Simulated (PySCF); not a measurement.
# CH9BN2: NMR shifts at several levels of theory

How much do the NMR shifts of CH9BN2 (`C[NH2+][BH2-]N`) depend on the level of theory, and what does each level cost?

Computed with PySCF 2.14.0, with density-fitted response routines of our own, on a single molecule in the gas phase. Atoms are numbered from 0 throughout.

## Step 1: The molecule as given

13 atoms, charge 0, multiplicity 1; geometry from: GFN2-xTB. The atoms were then displaced at random by about 0.01 Å, so the start is not that level's minimum.

Bonds of the start (Å): C0–N1 1.42, N1–B2 1.71, B2–N3 1.53, C0–H4 1.11, C0–H5 1.09, C0–H6 1.09, N1–H7 1.01, N1–H8 1.00, B2–H9 1.18, B2–H10 1.20, N3–H11 1.01, N3–H12 0.96.

## Step 2: Geometry optimisation at PBE0-D3(BJ)/def2-SVP

Job settings and geometry (Å):

```
{"job": {"xc": "PBE0", "basis": "def2-SVP", "d3": "d3bj", "grid": 1, "shake": 0.01, "kind": "geom"}, "charge": 0, "multiplicity": 1}
C     -1.743860    -0.246950    -0.594900
N     -0.450570    -0.532680    -0.071650
B      0.774030     0.628090    -0.360640
N      1.981250     0.003280     0.348630
H     -2.107690     0.712320    -0.180980
H     -2.499600    -0.998820    -0.380760
H     -1.680440    -0.094940    -1.676870
H     -0.440540    -0.618210     0.935400
H     -0.072090    -1.380360    -0.441760
H      0.874940     0.659120    -1.531250
H      0.355610     1.618560     0.162560
H      2.317370     0.500050     1.155910
H      2.697410    -0.266350    -0.235270
```

The run is started by

```sh
$ OMP_NUM_THREADS=1 python probes_run.py task.json out
```

This one command runs all jobs of the session in turn.

Log:

```text
step   0  E = -177.55486694  max force = 0.060725
step   1  E = -177.56199900  max force = 0.009983
step   2  E = -177.56236915  max force = 0.002409
step   3  E = -177.56241028  max force = 0.000845
step   4  E = -177.56241738  max force = 0.000617
step   5  E = -177.56242273  max force = 0.000303
optimisation converged
```

It took 17 s on 1 thread of Arm Neoverse V1, shared host; peak memory 0.41 GiB.

Along the way:

| step | energy from step 0 (eV) | largest force component (eV/Å) |
| --- | --- | --- |
| 0 | 0.0000 | 3.1226 |
| 1 | -0.1941 | 0.5133 |
| 2 | -0.2041 | 0.1239 |
| 3 | -0.2053 | 0.0435 |
| 4 | -0.2055 | 0.0317 |
| 5 | -0.2056 | 0.0156 |

Close pairs (by a distance rule), those that changed most:

| bond | before (Å) | after (Å) | change (Å) |
| --- | --- | --- | --- |
| B2–H9 | 1.175 | 1.234 | +0.059 |
| N3–H12 | 0.963 | 1.014 | +0.051 |
| B2–N3 | 1.533 | 1.493 | -0.040 |
| B2–H10 | 1.196 | 1.234 | +0.038 |
| C0–N1 | 1.424 | 1.459 | +0.035 |
| N1–B2 | 1.712 | 1.678 | -0.034 |
| N1–H8 | 0.999 | 1.021 | +0.022 |
| C0–H5 | 1.087 | 1.100 | +0.013 |

The end geometry stands in the next job.

| at the end point | value |
| --- | --- |
| rotational constants (GHz, main isotopes) | 23.293, 3.560, 3.350 |
| dipole moment (D) | 3.82 |

## Step 3: NMR shieldings: PBE0/6-31G*

Job settings and geometry (Å):

```
{"job": {"kind": "nmr", "xc": "PBE0", "basis": "6-31G*", "pop": true}, "charge": 0, "multiplicity": 1}
C     -1.967405    -0.025390    -0.479186
N     -0.639010    -0.314218     0.051177
B      0.541136     0.839504    -0.250449
N      1.775269     0.320204     0.409745
H     -2.314577     0.926835    -0.057265
H     -2.695007    -0.817753    -0.248542
H     -1.891730     0.098753    -1.567398
H     -0.650694    -0.429979     1.065850
H     -0.268042    -1.192301    -0.315306
H      0.562585     0.883192    -1.483372
H      0.056256     1.853598     0.258019
H      2.147099     0.908473     1.146638
H      2.538300     0.088610    -0.216233
```

Method: GIAO PBE0/6-31G* NMR shielding, non-relativistic, gas phase.

Log:

```text
coarse grid: 9880 points
cycle   1  E = -177.6390814167  dE =  1.465e-01  |g| = 5.005e-01  |ddm| = 2.847e+00
cycle   2  E = -177.6257503795  dE =  1.333e-02  |g| = 5.787e-01  |ddm| = 1.153e+00
cycle   3  E = -177.7048403178  dE = -7.909e-02  |g| = 6.784e-02  |ddm| = 6.373e-01
cycle   4  E = -177.7058653792  dE = -1.025e-03  |g| = 1.949e-02  |ddm| = 7.673e-02
cycle   5  E = -177.7059626958  dE = -9.732e-05  |g| = 3.788e-03  |ddm| = 2.279e-02
cycle   6  E = -177.7059657276  dE = -3.032e-06  |g| = 1.781e-03  |ddm| = 4.883e-03
final grid: 92752 points
cycle   7  E = -177.6717803337  dE = -2.510e-05  |g| = 9.524e-03  |ddm| = 2.016e-02
cycle   8  E = -177.6717708769  dE =  9.457e-06  |g| = 1.175e-02  |ddm| = 1.885e-02
cycle   9  E = -177.6718020449  dE = -3.117e-05  |g| = 6.826e-04  |ddm| = 9.776e-03
cycle  10  E = -177.6718021554  dE = -1.106e-07  |g| = 1.494e-04  |ddm| = 6.268e-04
cycle  11  E = -177.6718021603  dE = -4.812e-09  |g| = 3.301e-05  |ddm| = 1.269e-04
cycle  12  E = -177.6718021605  dE = -2.736e-10  |g| = 1.091e-05  |ddm| = 4.721e-05
converged SCF energy = -177.6718021605

GIAO shielding tensors (ppm)
atom      isotropic    diamagn.    paramagn.     s11        s22        s33       span
  0 C      167.844     244.803     -76.959    151.527    156.925    195.082     43.555
  1 N      209.021     319.490    -110.470    198.484    201.883    226.694     28.210
  2 B      120.260     190.242     -69.983     98.635    126.111    136.033     37.398
  3 N      247.958     314.081     -66.124    235.640    249.932    258.301     22.661
  4 H       29.494      28.536       0.958     25.402     28.235     34.844      9.443
  5 H       29.862      28.124       1.738     25.050     28.064     36.472     11.422
  6 H       29.486      28.536       0.950     25.371     28.232     34.856      9.485
  7 H       30.127      30.974      -0.847     24.941     28.645     36.794     11.854
  8 H       30.135      31.040      -0.905     24.962     28.649     36.795     11.833
  9 H       29.041      31.235      -2.193     25.309     30.205     31.611      6.302
 10 H       29.068      31.269      -2.201     25.325     30.253     31.627      6.302
 11 H       32.165      29.738       2.427     25.217     29.046     42.230     17.013
 12 H       32.232      29.803       2.429     25.296     29.135     42.265     16.969
```

Run time: 4.8 s. Hardware: 1 thread of Arm Neoverse V1, shared host; peak memory 0.44 GiB.

Shifts follow as δ = σ(reference) − σ, with reference shieldings (ppm) from runs at the same level and on the same kind of geometry: ¹H TMS 31.96, ¹³C TMS 194.1, ¹⁵N NH3 259.4, ¹¹B BF3·OEt2 112.3. The references are single molecules in the gas phase, so shifts against H2O, NH3, PH3, H3PO4 or CFCl3 are not on the usual liquid scales and can be off by tens of ppm. Atoms listed in one row are averaged.

| atoms | environment | σ (ppm) | δ (ppm) |
| --- | --- | --- | --- |
| C0 | methyl carbon bonded to N | 167.8 | 26.3 |
| H9, H10 | hydrogen on a boron bonded to 2 N | 29.05 | 2.91 |
| H4, H5, H6 | hydrogen on a methyl carbon bonded to N | 29.61 | 2.35 |
| H7, H8 | hydrogen on a donor nitrogen of a Lewis adduct | 30.13 | 1.83 |
| H11, H12 | hydrogen on a nitrogen bonded to B | 32.20 | -0.24 |
| N1 | donor nitrogen of a Lewis adduct | 209.0 | 50.4 |
| N3 | nitrogen bonded to B, 2 H | 248.0 | 11.4 |
| B2 | boron bonded to 2 N, 2 H | 120.3 | -8.0 |

The run also stored atomic charges by several schemes (e):

| atoms | Mulliken | IAO | Hirshfeld | ESP fit |
| --- | --- | --- | --- | --- |
| C0 | -0.40 | -0.31 | -0.03 | -0.40 |
| N1 | -0.67 | -0.30 | -0.03 | 0.01 |
| B2 | 0.16 | -0.10 | -0.02 | 0.42 |
| N3 | -0.87 | -0.67 | -0.32 | -1.20 |

Mayer bond orders: C0–N1 0.93, N1–B2 0.54, B2–N3 1.03.

## Step 4: Shielding tensors: PBE0/6-311+G(2d,p)

Same as in step 3 but for these lines:

```diff
@@ -1,2 +1,2 @@
-{"job": {"kind": "nmr", "xc": "PBE0", "basis": "6-31G*", "pop": true}, "charge": 0, "multiplicity": 1}
+{"job": {"kind": "nmr", "xc": "PBE0", "basis": "6-311+G(2d,p)", "pop": true}, "charge": 0, "multiplicity": 1}
 C     -1.967405    -0.025390    -0.479186
```

Level: GIAO PBE0/6-311+G(2d,p) NMR shielding, non-relativistic, gas phase.

Log:

```text
coarse grid: 9880 points
cycle   1  E = -177.6877147413  dE =  1.401e-01  |g| = 5.009e-01  |ddm| = 2.487e+00
cycle   2  E = -177.6425909562  dE =  4.512e-02  |g| = 6.857e-01  |ddm| = 1.259e+00
cycle   3  E = -177.7549445524  dE = -1.124e-01  |g| = 7.737e-02  |ddm| = 7.739e-01
cycle   4  E = -177.7561768223  dE = -1.232e-03  |g| = 2.701e-02  |ddm| = 7.075e-02
cycle   5  E = -177.7563565023  dE = -1.797e-04  |g| = 3.767e-03  |ddm| = 2.500e-02
cycle   6  E = -177.7563595107  dE = -3.008e-06  |g| = 1.962e-03  |ddm| = 4.954e-03
final grid: 92752 points
cycle   7  E = -177.7442470717  dE = -4.942e-05  |g| = 9.752e-03  |ddm| = 4.609e-02
cycle   8  E = -177.7442336891  dE =  1.338e-05  |g| = 1.260e-02  |ddm| = 1.733e-02
cycle   9  E = -177.7442682254  dE = -3.454e-05  |g| = 9.406e-04  |ddm| = 9.442e-03
cycle  10  E = -177.7442684057  dE = -1.803e-07  |g| = 2.663e-04  |ddm| = 7.971e-04
cycle  11  E = -177.7442684210  dE = -1.522e-08  |g| = 5.898e-05  |ddm| = 1.910e-04
cycle  12  E = -177.7442684216  dE = -6.738e-10  |g| = 2.955e-05  |ddm| = 5.959e-05
converged SCF energy = -177.7442684216

GIAO shielding tensors (ppm)
atom      isotropic    diamagn.    paramagn.     s11        s22        s33       span
  0 C      160.175     245.522     -85.347    144.009    147.486    189.031     45.021
  1 N      196.018     313.874    -117.856    184.000    186.298    217.755     33.755
  2 B      111.398     184.092     -72.694     90.221    116.670    127.304     37.083
  3 N      240.384     313.744     -73.360    229.798    231.675    259.678     29.880
  4 H       29.134      29.359      -0.225     25.121     27.823     34.457      9.336
  5 H       29.365      28.979       0.385     24.712     27.210     36.172     11.460
  6 H       29.126      29.365      -0.239     25.095     27.813     34.469      9.374
  7 H       29.620      31.360      -1.740     24.509     27.979     36.372     11.863
  8 H       29.624      31.405      -1.782     24.512     27.988     36.371     11.859
  9 H       28.661      29.563      -0.902     25.077     29.939     30.967      5.890
 10 H       28.701      29.666      -0.965     25.096     29.994     31.011      5.915
 11 H       31.441      31.212       0.229     24.795     28.250     41.277     16.482
 12 H       31.496      31.284       0.212     24.873     28.290     41.324     16.451
```

Wall time 11 s (1 thread of Arm Neoverse V1, shared host); peak memory 0.74 GiB.

This run: δ C0 26.3, N1 65.9, N3 21.5, B2 -9.0, H9 2.83, H4 2.30 ppm (means over like atoms).

## Step 5: Shielding tensors: PBE0/def2-SVP

Same as in step 4 but for these lines:

```diff
@@ -1,2 +1,2 @@
-{"job": {"kind": "nmr", "xc": "PBE0", "basis": "6-311+G(2d,p)", "pop": true}, "charge": 0, "multiplicity": 1}
+{"job": {"kind": "nmr", "xc": "PBE0", "basis": "def2-SVP", "pop": true}, "charge": 0, "multiplicity": 1}
 C     -1.967405    -0.025390    -0.479186
```

With the program's defaults for keys left out, this is: GIAO PBE0/def2-SVP NMR shielding, non-relativistic, gas phase.

Log:

```text
coarse grid: 9880 points
cycle   1  E = -177.4765756427  dE =  1.239e-01  |g| = 4.786e-01  |ddm| = 3.209e+00
cycle   2  E = -177.4581829889  dE =  1.839e-02  |g| = 5.803e-01  |ddm| = 1.199e+00
cycle   3  E = -177.5386248776  dE = -8.044e-02  |g| = 6.675e-02  |ddm| = 6.787e-01
cycle   4  E = -177.5396374045  dE = -1.013e-03  |g| = 2.019e-02  |ddm| = 8.094e-02
cycle   5  E = -177.5397433561  dE = -1.060e-04  |g| = 3.711e-03  |ddm| = 2.398e-02
cycle   6  E = -177.5397463100  dE = -2.954e-06  |g| = 1.883e-03  |ddm| = 5.384e-03
final grid: 92752 points
cycle   7  E = -177.5555932333  dE = -2.591e-05  |g| = 9.268e-03  |ddm| = 2.299e-02
cycle   8  E = -177.5555830181  dE =  1.022e-05  |g| = 1.162e-02  |ddm| = 1.936e-02
cycle   9  E = -177.5556135063  dE = -3.049e-05  |g| = 6.695e-04  |ddm| = 1.051e-02
cycle  10  E = -177.5556136131  dE = -1.068e-07  |g| = 1.371e-04  |ddm| = 6.492e-04
cycle  11  E = -177.5556136173  dE = -4.168e-09  |g| = 2.925e-05  |ddm| = 1.251e-04
cycle  12  E = -177.5556136175  dE = -2.169e-10  |g| = 1.029e-05  |ddm| = 4.374e-05
converged SCF energy = -177.5556136175

GIAO shielding tensors (ppm)
atom      isotropic    diamagn.    paramagn.     s11        s22        s33       span
  0 C      168.159     242.342     -74.183    152.161    157.202    195.114     42.953
  1 N      205.845     310.471    -104.627    193.751    196.550    227.234     33.484
  2 B      118.991     195.466     -76.474     96.720    125.158    135.096     38.376
  3 N      254.379     303.921     -49.542    240.293    255.508    267.336     27.043
  4 H       28.994      28.583       0.411     24.857     27.590     34.535      9.678
  5 H       29.368      27.489       1.879     24.590     27.264     36.250     11.660
  6 H       28.986      28.676       0.310     24.823     27.589     34.547      9.724
  7 H       29.514      31.904      -2.390     24.269     27.676     36.597     12.329
  8 H       29.518      32.064      -2.547     24.299     27.681     36.573     12.274
  9 H       28.700      32.522      -3.822     24.905     29.890     31.304      6.400
 10 H       28.724      32.500      -3.776     24.931     29.936     31.306      6.375
 11 H       31.372      29.998       1.374     24.234     28.112     41.771     17.537
 12 H       31.440      30.114       1.326     24.314     28.194     41.813     17.499
```

Wall time 6 s (1 thread of Arm Neoverse V1, shared host); peak memory 0.53 GiB.

Key values: δ C0 25.6, N1 64.0, N3 15.5, B2 -8.3, H9 2.63, H4 2.23 ppm (means over like atoms).

## Step 6: Nuclear shieldings: PBE0/def2-TZVP

Same as in step 5 but for these lines:

```diff
@@ -1,2 +1,2 @@
-{"job": {"kind": "nmr", "xc": "PBE0", "basis": "def2-SVP", "pop": true}, "charge": 0, "multiplicity": 1}
+{"job": {"kind": "nmr", "xc": "PBE0", "basis": "def2-TZVP", "pop": true}, "charge": 0, "multiplicity": 1}
 C     -1.967405    -0.025390    -0.479186
```

Level: GIAO PBE0/def2-TZVP NMR shielding, non-relativistic, gas phase.

Log:

```text
coarse grid: 9880 points
cycle   1  E = -177.6982362710  dE =  1.343e-01  |g| = 5.080e-01  |ddm| = 2.246e+00
cycle   2  E = -177.6603926881  dE =  3.784e-02  |g| = 6.724e-01  |ddm| = 1.689e+00
cycle   3  E = -177.7664794561  dE = -1.061e-01  |g| = 7.306e-02  |ddm| = 1.145e+00
cycle   4  E = -177.7675648556  dE = -1.085e-03  |g| = 2.668e-02  |ddm| = 7.003e-02
cycle   5  E = -177.7677389802  dE = -1.741e-04  |g| = 3.761e-03  |ddm| = 2.193e-02
cycle   6  E = -177.7677419674  dE = -2.987e-06  |g| = 2.023e-03  |ddm| = 4.471e-03
final grid: 92752 points
cycle   7  E = -177.7550822966  dE = -6.304e-05  |g| = 1.007e-02  |ddm| = 3.997e-02
cycle   8  E = -177.7550684056  dE =  1.389e-05  |g| = 1.297e-02  |ddm| = 2.062e-02
cycle   9  E = -177.7551044428  dE = -3.604e-05  |g| = 8.753e-04  |ddm| = 1.166e-02
cycle  10  E = -177.7551045966  dE = -1.537e-07  |g| = 2.679e-04  |ddm| = 7.719e-04
cycle  11  E = -177.7551046122  dE = -1.562e-08  |g| = 5.245e-05  |ddm| = 1.801e-04
cycle  12  E = -177.7551046128  dE = -5.562e-10  |g| = 2.604e-05  |ddm| = 7.437e-05
converged SCF energy = -177.7551046128

GIAO shielding tensors (ppm)
atom      isotropic    diamagn.    paramagn.     s11        s22        s33       span
  0 C      159.677     242.588     -82.911    143.441    146.781    188.809     45.368
  1 N      196.073     313.144    -117.071    183.560    186.671    217.988     34.428
  2 B      111.134     189.630     -78.497     88.912    116.269    128.220     39.308
  3 N      244.503     308.451     -63.948    230.956    239.485    263.068     32.113
  4 H       29.108      28.540       0.569     25.146     27.803     34.376      9.231
  5 H       29.355      27.800       1.555     24.746     27.192     36.127     11.381
  6 H       29.100      28.557       0.543     25.116     27.793     34.390      9.273
  7 H       29.552      31.099      -1.547     24.499     27.907     36.250     11.751
  8 H       29.556      31.208      -1.652     24.508     27.917     36.243     11.735
  9 H       28.623      31.258      -2.634     25.042     29.875     30.954      5.912
 10 H       28.660      31.301      -2.641     25.058     29.927     30.993      5.935
 11 H       31.500      29.529       1.971     24.776     28.319     41.404     16.629
 12 H       31.556      29.602       1.954     24.855     28.364     41.450     16.595
```

Run time: 13 s. Hardware: 1 thread of Arm Neoverse V1, shared host; peak memory 0.86 GiB.

In short: δ C0 27.0, N1 69.9, N3 21.4, B2 -8.5, H9 2.84, H4 2.29 ppm (means over like atoms).

## Step 7: Shielding tensors: PBE0/cc-pVDZ

Same as in step 6 but for these lines:

```diff
@@ -1,2 +1,2 @@
-{"job": {"kind": "nmr", "xc": "PBE0", "basis": "def2-TZVP", "pop": true}, "charge": 0, "multiplicity": 1}
+{"job": {"kind": "nmr", "xc": "PBE0", "basis": "cc-pVDZ", "pop": true}, "charge": 0, "multiplicity": 1}
 C     -1.967405    -0.025390    -0.479186
```

Method: GIAO PBE0/cc-pVDZ NMR shielding, non-relativistic, gas phase.

Log:

```text
coarse grid: 9880 points
cycle   1  E = -177.6171122613  dE =  1.771e-01  |g| = 4.902e-01  |ddm| = 6.073e+00
cycle   2  E = -177.5966895644  dE =  2.042e-02  |g| = 5.962e-01  |ddm| = 1.955e+00
cycle   3  E = -177.6817400454  dE = -8.505e-02  |g| = 6.755e-02  |ddm| = 9.803e-01
cycle   4  E = -177.6827798041  dE = -1.040e-03  |g| = 2.041e-02  |ddm| = 1.398e-01
cycle   5  E = -177.6828881227  dE = -1.083e-04  |g| = 3.947e-03  |ddm| = 4.140e-02
cycle   6  E = -177.6828914982  dE = -3.376e-06  |g| = 1.978e-03  |ddm| = 8.296e-03
final grid: 92752 points
cycle   7  E = -177.6907110209  dE = -2.519e-05  |g| = 9.773e-03  |ddm| = 5.397e-02
cycle   8  E = -177.6906997242  dE =  1.130e-05  |g| = 1.227e-02  |ddm| = 3.456e-02
cycle   9  E = -177.6907336902  dE = -3.397e-05  |g| = 7.178e-04  |ddm| = 1.857e-02
cycle  10  E = -177.6907338129  dE = -1.227e-07  |g| = 1.492e-04  |ddm| = 1.389e-03
cycle  11  E = -177.6907338178  dE = -4.892e-09  |g| = 3.210e-05  |ddm| = 2.587e-04
cycle  12  E = -177.6907338181  dE = -2.689e-10  |g| = 1.032e-05  |ddm| = 7.930e-05
converged SCF energy = -177.6907338181

GIAO shielding tensors (ppm)
atom      isotropic    diamagn.    paramagn.     s11        s22        s33       span
  0 C      170.218     243.384     -73.166    154.023    158.713    197.917     43.894
  1 N      206.185     305.552     -99.367    193.819    196.436    228.300     34.481
  2 B      120.225     197.993     -77.768     97.934    126.196    136.544     38.609
  3 N      256.007     301.755     -45.748    241.355    256.865    269.800     28.445
  4 H       28.857      28.699       0.158     24.838     27.483     34.251      9.412
  5 H       29.181      27.518       1.663     24.409     27.117     36.017     11.608
  6 H       28.850      28.800       0.049     24.801     27.485     34.263      9.462
  7 H       29.481      31.420      -1.938     24.512     27.820     36.112     11.601
  8 H       29.479      31.571      -2.092     24.527     27.821     36.089     11.562
  9 H       28.568      32.702      -4.133     24.852     29.795     31.058      6.206
 10 H       28.596      32.658      -4.062     24.877     29.844     31.066      6.188
 11 H       31.478      29.806       1.672     24.528     28.329     41.577     17.049
 12 H       31.548      29.912       1.635     24.612     28.411     41.620     17.008
```

Run time: 6.4 s. Hardware: 1 thread of Arm Neoverse V1, shared host; peak memory 0.55 GiB.

Key values: δ C0 26.5, N1 66.9, N3 17.1, B2 -6.4, H9 2.71, H4 2.33 ppm (means over like atoms).

## Step 8: NMR shieldings: PBE0/cc-pVTZ

Same as in step 7 but for these lines:

```diff
@@ -1,2 +1,2 @@
-{"job": {"kind": "nmr", "xc": "PBE0", "basis": "cc-pVDZ", "pop": true}, "charge": 0, "multiplicity": 1}
+{"job": {"kind": "nmr", "xc": "PBE0", "basis": "cc-pVTZ", "pop": true}, "charge": 0, "multiplicity": 1}
 C     -1.967405    -0.025390    -0.479186
```

Level: GIAO PBE0/cc-pVTZ NMR shielding, non-relativistic, gas phase.

Log:

```text
coarse grid: 9880 points
cycle   1  E = -177.6883776701  dE =  1.320e-01  |g| = 5.075e-01  |ddm| = 6.767e+00
cycle   2  E = -177.6547952975  dE =  3.358e-02  |g| = 6.616e-01  |ddm| = 2.162e+00
cycle   3  E = -177.7565545374  dE = -1.018e-01  |g| = 7.112e-02  |ddm| = 1.221e+00
cycle   4  E = -177.7575805071  dE = -1.026e-03  |g| = 2.616e-02  |ddm| = 1.503e-01
cycle   5  E = -177.7577450599  dE = -1.646e-04  |g| = 3.809e-03  |ddm| = 4.552e-02
cycle   6  E = -177.7577480372  dE = -2.977e-06  |g| = 2.094e-03  |ddm| = 8.562e-03
final grid: 92752 points
cycle   7  E = -177.7529148742  dE = -7.726e-05  |g| = 1.029e-02  |ddm| = 9.441e-02
cycle   8  E = -177.7529013014  dE =  1.357e-05  |g| = 1.309e-02  |ddm| = 3.733e-02
cycle   9  E = -177.7529376679  dE = -3.637e-05  |g| = 8.676e-04  |ddm| = 1.998e-02
cycle  10  E = -177.7529378158  dE = -1.479e-07  |g| = 2.710e-04  |ddm| = 1.673e-03
cycle  11  E = -177.7529378317  dE = -1.594e-08  |g| = 4.990e-05  |ddm| = 4.479e-04
cycle  12  E = -177.7529378323  dE = -5.254e-10  |g| = 2.150e-05  |ddm| = 1.091e-04
converged SCF energy = -177.7529378323

GIAO shielding tensors (ppm)
atom      isotropic    diamagn.    paramagn.     s11        s22        s33       span
  0 C      160.558     239.699     -79.141    144.222    148.087    189.366     45.145
  1 N      196.643     302.308    -105.665    184.954    187.315    217.660     32.706
  2 B      111.495     192.701     -81.207     89.183    116.992    128.308     39.125
  3 N      245.259     300.978     -55.719    231.253    241.086    263.438     32.185
  4 H       28.849      28.382       0.467     24.813     27.500     34.232      9.419
  5 H       29.135      27.772       1.362     24.430     26.930     36.045     11.615
  6 H       28.840      28.412       0.428     24.779     27.495     34.247      9.467
  7 H       29.232      30.731      -1.499     24.076     27.468     36.153     12.077
  8 H       29.234      30.848      -1.615     24.086     27.475     36.140     12.054
  9 H       28.595      31.211      -2.615     25.005     29.880     30.901      5.895
 10 H       28.627      31.200      -2.573     25.018     29.931     30.932      5.914
 11 H       31.178      30.110       1.068     24.311     27.727     41.496     17.185
 12 H       31.239      30.116       1.123     24.396     27.780     41.542     17.146
```

Run time: 20 s. Hardware: 1 thread of Arm Neoverse V1, shared host; peak memory 0.93 GiB.

This run: δ C0 26.7, N1 70.1, N3 21.5, B2 -8.7, H9 2.68, H4 2.35 ppm (means over like atoms).

(Part 1 of 2 ends here.)
